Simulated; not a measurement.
# Th2Si4Rh4, 10 atoms: a scaling test

Aim: measure how long a single point at PBE takes on Th2Si4Rh4, and how the time changes with the share of the machine.

The COD entry's cell or inner coordinates are ideal or old and differ from later refinements, so a difference from it is no clean test against experiment.

Program: an electronic-structure code (single point, PBE, plane waves PAW). Host: Arm Neoverse N1, 56 cores, 56 hardware threads, 90 GiB; it was booked for these runs alone, one at a time. Each run is timed once from launch to exit, start-up included.

### Step 1. What is computed

The cell holds 10 atoms in 169 Å³, 1×1×2 copies of a database cell, with the atoms displaced at random so that no symmetry is left.

### Step 2. Baseline

File input.yaml:

```yaml
crystal:
  lattice:
    - [-2.047500, 2.047500, 5.041500]
    - [2.047500, -2.047500, 5.041500]
    - [4.095000, 4.095000, -10.083000]
  atoms:
    - { symbol: Th, position: [-0.005930, 0.001135, -0.006178] }
    - { symbol: Si, position: [0.372366, 0.388403, 0.003424] }
    - { symbol: Si, position: [0.623035, 0.625416, -0.007420] }
    - { symbol: Rh, position: [0.761806, 0.250772, 0.247375] }
    - { symbol: Rh, position: [0.250974, 0.761556, 0.251543] }
    - { symbol: Th, position: [-0.001262, -0.000874, 0.508190] }
    - { symbol: Si, position: [0.375837, 0.369881, 0.506281] }
    - { symbol: Si, position: [0.622889, 0.630887, 0.506292] }
    - { symbol: Rh, position: [0.752321, 0.247951, 0.751112] }
    - { symbol: Rh, position: [0.241959, 0.754607, 0.747673] }
kpoints:
  mp_grid: { grid: [7, 7, 5] }
hamiltonian:
  xc: pbe
magnetization: { noncollinear: true, spin_orbit: true }
scf:
  occupations: { method: methfessel_paxton, width: 0.2 }
```

The run is started by

```sh
$ taskset -c 8-63 dft run input.yaml --backend cpu --max-ram 64GiB --events-out ev --progress --plain --runs-dir out
```

Log, shortened:

```text
basis.fft_grid_basis auto: the FFT boxes are laid along the combinations [[1, 1, 1], [0, 1, 0], [-1, 1, 0]] of the cell's own vectors, 5.791, 5.814 and 5.791 Å long. The dense box has 40×40×40 points. Along the cell's own vectors, as sized, it would have 40×40
[...]
Pseudopotentials: kind: paw_fr
Pseudopotential: Th, paw_fr, valence charge 12, recommended cutoff 420 eV (normal), Th.paw#standard-fr
Pseudopotential: Si, paw_fr, valence charge 4, recommended cutoff 420 eV (normal), Si.paw#standard-fr
Pseudopotential: Rh, paw_fr, valence charge 17, recommended cutoff 420 eV (normal), Rh.paw#standard-fr
Functional definition: PBE
[...]
non-collinear run that drives no moment, with spin-orbit: no starting moment large enough to seed its density (crystal.atoms[].spin), no starting occupations that ask for one, no magnetisation constraint and no magnetic field, so the semilocal B_xc is pinned t
Crystal: 10 atoms, lattice volume = 169.082 Å³
Basis set: ecut = 420 eV, 3347 PW (Γ), FFT grids on a1+a2+a3, a2, −a1+a2
Bands: 130, of which v1, the nominal top of the filled ones, is band 108 counted from 1 (107 counted from 0)
Symmetry: 1 space group operations + 1 with time reversal
Magnetic group: BNS 1.2 (UNI 2), of the structure as read, at distance tolerance 5.5e-5 Å
k-points: 123 of 245 (time reversal used)
Projection manifold: j_resolved (fully-relativistic pseudo-atomic orbitals)
[...]
SCF converged after 13 iterations
Stability not checked: this state was not tested for a lower state beside it, because cold or Methfessel-Paxton smearing, or corrected tetrahedra, fill the levels in a way that the test cannot read (fill_not_monotonic; see scf.lower_state_search)
Magnetization: |M| = 0.0000 μB,  M = (+0.0000, +0.0000, +0.0000) μB
Absolute magnetization: 0.0000 μB (∫|m|)
  site 0: m = (+0.0000, +0.0000, +0.0000) μB, |m| = 0.0000 μB  (R = 1.26 Å)
  site 1: m = (+0.0000, +0.0000, +0.0000) μB, |m| = 0.0000 μB  (R = 0.98 Å)
  site 2: m = (+0.0000, +0.0000, +0.0000) μB, |m| = 0.0000 μB  (R = 0.97 Å)
  site 3: m = (+0.0000, +0.0000, +0.0000) μB, |m| = 0.0000 μB  (R = 0.97 Å)
  site 4: m = (+0.0000, +0.0000, +0.0000) μB, |m| = 0.0000 μB  (R = 0.96 Å)
  site 5: m = (+0.0000, +0.0000, +0.0000) μB, |m| = 0.0000 μB  (R = 1.27 Å)
  site 6: m = (+0.0000, +0.0000, +0.0000) μB, |m| = 0.0000 μB  (R = 0.96 Å)
  site 7: m = (+0.0000, +0.0000, +0.0000) μB, |m| = 0.0000 μB  (R = 0.98 Å)
  site 8: m = (+0.0000, +0.0000, +0.0000) μB, |m| = 0.0000 μB  (R = 0.97 Å)
  site 9: m = (+0.0000, +0.0000, +0.0000) μB, |m| = 0.0000 μB  (R = 0.97 Å)
Free energy (F): -54786.493199 eV
[...]
E sigma→0 (E₀):  -54786.491762 eV
Entropy (-TS):   -0.005750 eV (-0.575 meV/atom)
Fermi energy:    16.958034 eV
Step filling:    the computed levels leave a gap of 0.0003 eV = 0.0 smearing widths at the electron count; against every level under it full and every level over it empty, smearing changes F+E_penalty+E_count by -4.422 meV and its σ→0 estimate by -2.984 meV
[...]
```

Wall time 57 s, CPU time 49 min, peak memory 24 GiB, 13 SCF iterations in all (56 threads).

Size of the job: 123 k-points, 3347 plane waves, 130 bands, 108 valence electrons, 1 symmetry operation.

Where the time went (the program's own counters):

```tsv
phase	seconds	share of the wall time
diag	50	88 %
complement_search	3.8	7 %
density	1.7	3 %
potential	0.16	0 %
fermi	0.12	0 %
```

### Step 3. On 16 threads

input.yaml is that of step 2.

The run is started by

```sh
$ taskset -c 8-63 dft run input.yaml --threads 16 --backend cpu --max-ram 64GiB --events-out ev --progress --plain --runs-dir out
```

Log, shortened:

```text
basis.fft_grid_basis auto: the FFT boxes are laid along the combinations [[1, 1, 1], [0, 1, 0], [-1, 1, 0]] of the cell's own vectors, 5.791, 5.814 and 5.791 Å long. The dense box has 40×40×40 points. Along the cell's own vectors, as sized, it would have 40×40
pinning: not binding workers (pin `auto` leaves the workers unbound: those that work in every phase are 16 at the most and take half of the cores in the planning thread's mask or fewer, and bound, runs started alike would share the same CPUs; alone on the mach
[...]
[... 4 set-up lines as earlier in the session ...]
[...]
  site 1: m = (+0.0000, +0.0000, +0.0000) μB, |m| = 0.0000 μB  (R = 0.98 Å)
  site 2: m = (+0.0000, +0.0000, +0.0000) μB, |m| = 0.0000 μB  (R = 0.97 Å)
  site 3: m = (+0.0000, +0.0000, +0.0000) μB, |m| = 0.0000 μB  (R = 0.97 Å)
  site 4: m = (+0.0000, +0.0000, +0.0000) μB, |m| = 0.0000 μB  (R = 0.96 Å)
  site 5: m = (+0.0000, +0.0000, +0.0000) μB, |m| = 0.0000 μB  (R = 1.27 Å)
  site 6: m = (+0.0000, +0.0000, +0.0000) μB, |m| = 0.0000 μB  (R = 0.96 Å)
  site 7: m = (+0.0000, +0.0000, +0.0000) μB, |m| = 0.0000 μB  (R = 0.98 Å)
  site 8: m = (+0.0000, +0.0000, +0.0000) μB, |m| = 0.0000 μB  (R = 0.97 Å)
  site 9: m = (+0.0000, +0.0000, +0.0000) μB, |m| = 0.0000 μB  (R = 0.97 Å)
Free energy (F): -54786.493199 eV
[...]
E sigma→0 (E₀):  -54786.491762 eV
Entropy (-TS):   -0.005750 eV (-0.575 meV/atom)
Fermi energy:    16.958034 eV
Step filling:    the computed levels leave a gap of 0.0003 eV = 0.0 smearing widths at the electron count; against every level under it full and every level over it empty, smearing changes F+E_penalty+E_count by -4.422 meV and its σ→0 estimate by -2.984 meV
[...]
```

Wall time 2.5 min, CPU time 40 min, peak memory 9.4 GiB, 13 SCF iterations in all (16 threads).

### Step 4. Scaling over threads

```tsv
threads	wall time	speed-up	efficiency	CPU time
16	2.5 min	1	100 %	40 min
56	57 s	2.7	76 %	49 min
```

### Step 5. Outcome

| quantity | value |
| --- | --- |
| reference | 57 s on 56 threads |
| fastest over threads | 57 s on 56 |
| speed-up from 16 to 56 threads | 2.7 (76 % efficient) |

In words: Going from 16 to 56 threads cuts the time by a factor of 2.7, 76 % of the ideal. In the reference run the eigensolver takes 88 % of the time. The figures hold for this build, input and host.
